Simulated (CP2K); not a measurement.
# AM1 run of C2H6O2Si (SMILES C[SiH2]C(=O)O)

Aim: the vertical ionisation energy of C2H6O2Si at AM1, from 2 runs. 

The calculation is run with CP2K 2026.2.

1 further run of the same task is left out (set aside as unsound or not needed).

## 1. The system as given

C2H6O2Si has 11 atoms, charge 0, and is taken as a singlet. As SMILES, `C[SiH2]C(=O)O`. The shape is that of a GFN2-xTB optimisation. This is one conformer, not always the lowest.

Bond lengths: C1–Si2 1.892 Å, Si2–C3 1.921 Å, C3–O4 1.206 Å, C3–O5 1.341 Å, C1–H6 1.087 Å, C1–H7 1.087 Å, C1–H8 1.086 Å, Si2–H9 1.466 Å, Si2–H10 1.466 Å, O5–H11 0.974 Å. Some angles: C1–Si2–C3 108.0°, Si2–C3–O4 127.3°, Si2–C3–O5 111.0°, O4–C3–O5 121.7°, C1–Si2–H9 112.8°, C1–Si2–H10 112.8°, C3–Si2–H9 106.4°, C3–Si2–H10 106.4°, Si2–C1–H6 111.1°, Si2–C1–H7 111.1°.

## 2. Energy and forces at AM1

File molecule.inp:

```
&GLOBAL
 PROJECT_NAME molecule
 RUN_TYPE ENERGY_FORCE
 PRINT_LEVEL MEDIUM
&END
&FORCE_EVAL
 METHOD QUICKSTEP
 &DFT
  &QS
   METHOD AM1
   EPS_DEFAULT 1.0E-10
   &SE
    &COULOMB
     CUTOFF [angstrom] 50
     RC_RANGE [angstrom] 0
    &END
    &EXCHANGE
     CUTOFF [angstrom] 50
     RC_RANGE [angstrom] 0
    &END
   &END
  &END
  &POISSON
   PERIODIC NONE
   POISSON_SOLVER ANALYTIC
  &END
  &SCF
   SCF_GUESS ATOMIC
   EPS_SCF 1.0E-07
   MAX_SCF 80
   &DIAGONALIZATION
    ALGORITHM STANDARD
   &END
   &MIXING
    METHOD DIRECT_P_MIXING
    ALPHA 0.4
   &END
  &END
  &PRINT
   &MOMENTS
    PERIODIC F
    REFERENCE COM
    MAX_MOMENT 1
   &END
   &MO ON
    ENERGIES T
    OCCUPATION_NUMBERS T
    NDIGITS 6
    &EACH
     QS_SCF 0
    &END
    ADD_LAST NUMERIC
   &END
   &HIRSHFELD OFF
   &END
  &END
 &END
 &SUBSYS
  &CELL
   ABC 19.6 20.9 19.1
   PERIODIC NONE
  &END
  &COORD
   C     -1.133100     1.320520     0.399540
   Si     0.505820     0.377790     0.469660
   C      0.343930    -1.180070    -0.643100
   O     -0.616870    -1.522130    -1.286140
   O      1.477490    -1.896410    -0.635980
   H     -1.953960     0.706880     0.762450
   H     -1.375030     1.610950    -0.619710
   H     -1.099740     2.222300     1.003770
   H      1.629400     1.152380    -0.065320
   H      0.824790    -0.106630     1.815650
   H      1.397270    -2.685570    -1.200820
  &END
  &TOPOLOGY
   &CENTER_COORDINATES
   &END
  &END
 &END
 &PRINT
  &FORCES ON
  &END
 &END
&END
```

The run is started by

```
$ OMP_NUM_THREADS=1 cp2k.psmp -i molecule.inp > molecule.out 2>&1
```

What it wrote:

```text
CP2K| version string:                                       CP2K version 2026.2
[...]
 GLOBAL| Method name                                                        CP2K
[...]
 GLOBAL| Run type                                                   ENERGY_FORCE
[...]
                             - Atoms:                                         11
[...]
                             - Spherical basis functions:                     26
[...]
 Number of electrons:                                                         30
[...]
     1 P_Mix/Diag. 0.40E+00    0.0     0.80885363       -31.6788976487 -3.17E+01
[...]
    23 DIIS/Diag.  0.60E-07    0.0     0.00000005       -39.1080359720  1.42E-14
  *** SCF run converged in    23 steps ***
  Core-core repulsion energy [eV]:                           2148.00343883341020
  Core Hamiltonian energy [eV]:                             -1710.31403610014650
  Two-electron integral energy [eV]:                        -3003.74636288792408
  Electronic energy [eV]:                                   -3212.18721754410853
  Total energy [eV]:                                        -1064.18377871069856
  Atomic reference energy [eV]:                              1059.45373249875138
  Heat of formation [kcal/mol]:                              -109.07746555988837
[...]
 SE_DIPOLE| Moment [Debye]         -0.74063597      -1.19425519      -1.11775113
 SE_DIPOLE| Derivative [a.u.]       0.00000000       0.00000000       0.00000000
 ENERGY| Total FORCE_EVAL ( QS ) energy [hartree]            -39.108035972021867
 FORCES| Atomic forces [hartree/bohr]
 FORCES|   Atom     x               y               z               |f|
 FORCES|      1  3.13209260E-02 -1.74411393E-02  1.89438981E-03   3.58996164E-02
 FORCES|      2 -1.20263662E-02 -3.57833415E-04 -5.43870985E-03   1.32038287E-02
 FORCES|      3  2.72539619E-02  5.46297026E-02  4.83126230E-02   7.78543023E-02
 FORCES|      4 -4.01993107E-02 -2.84817689E-02 -3.63931582E-02   6.12507772E-02
 FORCES|      5  8.26978463E-03 -1.84716516E-02 -8.84991916E-03   2.20887374E-02
 FORCES|      6 -1.32751562E-02 -1.23113681E-02  6.98343767E-03   1.94053590E-02
 FORCES|      7 -2.51075428E-03  4.53103741E-03 -1.87958018E-02   1.94965728E-02
 FORCES|      8  2.50784846E-03  1.60390773E-02  1.15157162E-02   1.99035932E-02
 FORCES|      9 -3.09751967E-03 -6.29315898E-05  1.60134750E-03   3.48753527E-03
 FORCES|     10 -1.52879174E-03  2.35704644E-03 -1.98545387E-03   3.44018883E-03
 FORCES|     11  3.28537779E-03 -4.30170812E-04  1.15552868E-03   3.50913104E-03
 FORCES| Sum    -9.57567359E-16 -1.22124533E-15 -7.18175519E-16
 FORCES| Total atomic force                                       1.71001505E-15
[...]
```

Wall time 1 s (1 thread of Intel Xeon 6975P-C (Granite Rapids), shared host); peak memory 0.18 GiB.

## 3. The doublet cation

File qs.inp:

```
&GLOBAL
 PROJECT qs
 RUN_TYPE ENERGY_FORCE
 PRINT_LEVEL MEDIUM
&END GLOBAL

&FORCE_EVAL
 METHOD Quickstep
 &DFT
  CHARGE 1
  MULTIPLICITY 2
  UKS T
  &QS
   METHOD AM1
   EPS_DEFAULT 1.0E-10
   &SE
    &COULOMB
     CUTOFF [angstrom] 50
     RC_RANGE [angstrom] 0
    &END COULOMB
    &EXCHANGE
     CUTOFF [angstrom] 50
     RC_RANGE [angstrom] 0
    &END EXCHANGE
   &END SE
  &END QS
  ! cluster boundary conditions
  &POISSON
   PERIODIC NONE
   POISSON_SOLVER ANALYTIC
  &END POISSON
  &SCF
   SCF_GUESS ATOMIC
   EPS_SCF 1.0E-07
   MAX_SCF 50
   &OT ON
    MINIMIZER CG
    PRECONDITIONER FULL_ALL
   &END OT
   &OUTER_SCF
    EPS_SCF 1.0E-07
    MAX_SCF 10
   &END OUTER_SCF
  &END SCF
  ! extra output
  &PRINT
   &MOMENTS
    PERIODIC F
    REFERENCE COM
    MAX_MOMENT 1
   &END MOMENTS
   &MO_CUBES
    NLUMO 1
    NHOMO -1
    WRITE_CUBE F
   &END MO_CUBES
   &HIRSHFELD OFF
   &END HIRSHFELD
  &END PRINT
 &END DFT
 &SUBSYS
  &CELL
   ABC [angstrom] 19.6 20.9 19.1
   PERIODIC NONE
  &END CELL
  &COORD
   C     -1.133100     1.320520     0.399540
   Si     0.505820     0.377790     0.469660
   C      0.343930    -1.180070    -0.643100
   O     -0.616870    -1.522130    -1.286140
   O      1.477490    -1.896410    -0.635980
   H     -1.953960     0.706880     0.762450
   H     -1.375030     1.610950    -0.619710
   H     -1.099740     2.222300     1.003770
   H      1.629400     1.152380    -0.065320
   H      0.824790    -0.106630     1.815650
   H      1.397270    -2.685570    -1.200820
  &END COORD
  &TOPOLOGY
   &CENTER_COORDINATES
   &END CENTER_COORDINATES
  &END TOPOLOGY
 &END SUBSYS
 ! extra output
 &PRINT
  &FORCES ON
  &END FORCES
 &END PRINT
&END FORCE_EVAL
```

The run is started by

```
$ OMP_NUM_THREADS=1 cp2k.psmp qs.inp > qs.out
```

What it wrote:

```text
CP2K| version string:                                       CP2K version 2026.2
[...]
 GLOBAL| Method name                                                        CP2K
[...]
 GLOBAL| Run type                                                   ENERGY_FORCE
[...]
                             - Atoms:                                         11
[...]
                             - Spherical basis functions:                     26
[...]
 Number of electrons:                                                         15
[...]
     1 OT CG       0.15E+00    0.0     0.18645385       -33.1698761768 -3.32E+01
[...]
     7 OT CG       0.10E+01    0.0     0.00000007       -38.7359200841 -7.38E-12
  *** SCF run converged in     7 steps ***
  Core-core repulsion energy [eV]:                           2148.00343883341020
  Core Hamiltonian energy [eV]:                             -1657.12003913095009
  Two-electron integral energy [eV]:                        -3089.88278029775529
  Electronic energy [eV]:                                   -3202.06142927982773
  Total energy [eV]:                                        -1054.05799044641776
  Atomic reference energy [eV]:                              1059.45373249875138
  Heat of formation [kcal/mol]:                               124.42877754489781
[...]
 SE_DIPOLE| Moment [Debye]         -0.71558263       1.89612669       0.96608445
 SE_DIPOLE| Derivative [a.u.]       0.00000000       0.00000000       0.00000000
 *** WARNING in qs_scf_post_se.F:140 :: Printing of MO cube files not ***
 *** implemented for Semi-Empirical method.                           ***
 ENERGY| Total FORCE_EVAL ( QS ) energy [hartree]            -38.735920084141384
 FORCES| Atomic forces [hartree/bohr]
 FORCES|   Atom     x               y               z               |f|
 FORCES|      1  3.54456646E-02 -2.91068954E-02 -4.07319135E-03   4.60456012E-02
 FORCES|      2 -1.99012651E-02  4.18527905E-02  1.94293244E-02   5.02515181E-02
 FORCES|      3  7.73549554E-02 -3.49903693E-03  3.08937390E-02   8.33693919E-02
 FORCES|      4 -7.28306915E-02 -1.70325331E-02 -4.27489981E-02   8.61504129E-02
 FORCES|      5 -4.28215553E-03  1.27168916E-02  6.69863261E-03   1.49975954E-02
 FORCES|      6 -1.48816798E-02 -1.10644249E-02  8.62609218E-03   2.04522703E-02
 FORCES|      7 -3.35011369E-03  7.03292633E-03 -1.89963557E-02   2.05316060E-02
 FORCES|      8  3.42350149E-03  1.80658520E-02  1.32190619E-02   2.26459481E-02
 FORCES|      9 -2.10024122E-03 -4.79614943E-03 -3.22631214E-03   6.15005306E-03
 FORCES|     10 -1.62437293E-03 -4.08722309E-03 -4.25293066E-03   6.11812056E-03
 FORCES|     11  2.74639824E-03 -1.00821976E-02 -5.56906214E-03   1.18409402E-02
 FORCES| Sum    -9.85322934E-16  8.67361738E-17 -1.07552856E-16
 FORCES| Total atomic force                                       9.94963349E-16
[...]
```

Run time: 2.5 s. Hardware: 1 thread of Intel Xeon 6975P-C (Granite Rapids), shared host; peak memory 0.19 GiB.

## 4. Results

Level: AM1.

| quantity | value |
| --- | --- |
| singlet C2H6O2Si: total energy | -39.10804 Eh |
| singlet C2H6O2Si: dipole moment | 1.80 D |
| singlet C2H6O2Si: HOMO energy | -10.79 eV |
| singlet C2H6O2Si: heat of formation at this unrelaxed shape | -109.1 kcal/mol |
| singlet C2H6O2Si: largest force on an atom | 4.003 eV/Å |
| doublet cation: total energy | -38.73592 Eh |
| doublet cation: heat of formation at this unrelaxed shape | 124.4 kcal/mol |
| doublet cation: largest force on an atom | 4.430 eV/Å |
| vertical ionisation energy (to the doublet cation) | 10.126 eV |

In words: Removing an electron at fixed nuclei costs 10.13 eV (234 kcal/mol). The largest force (singlet C2H6O2Si) is 4.00 eV/Å: the shape isn't a stationary point for this species at this level.
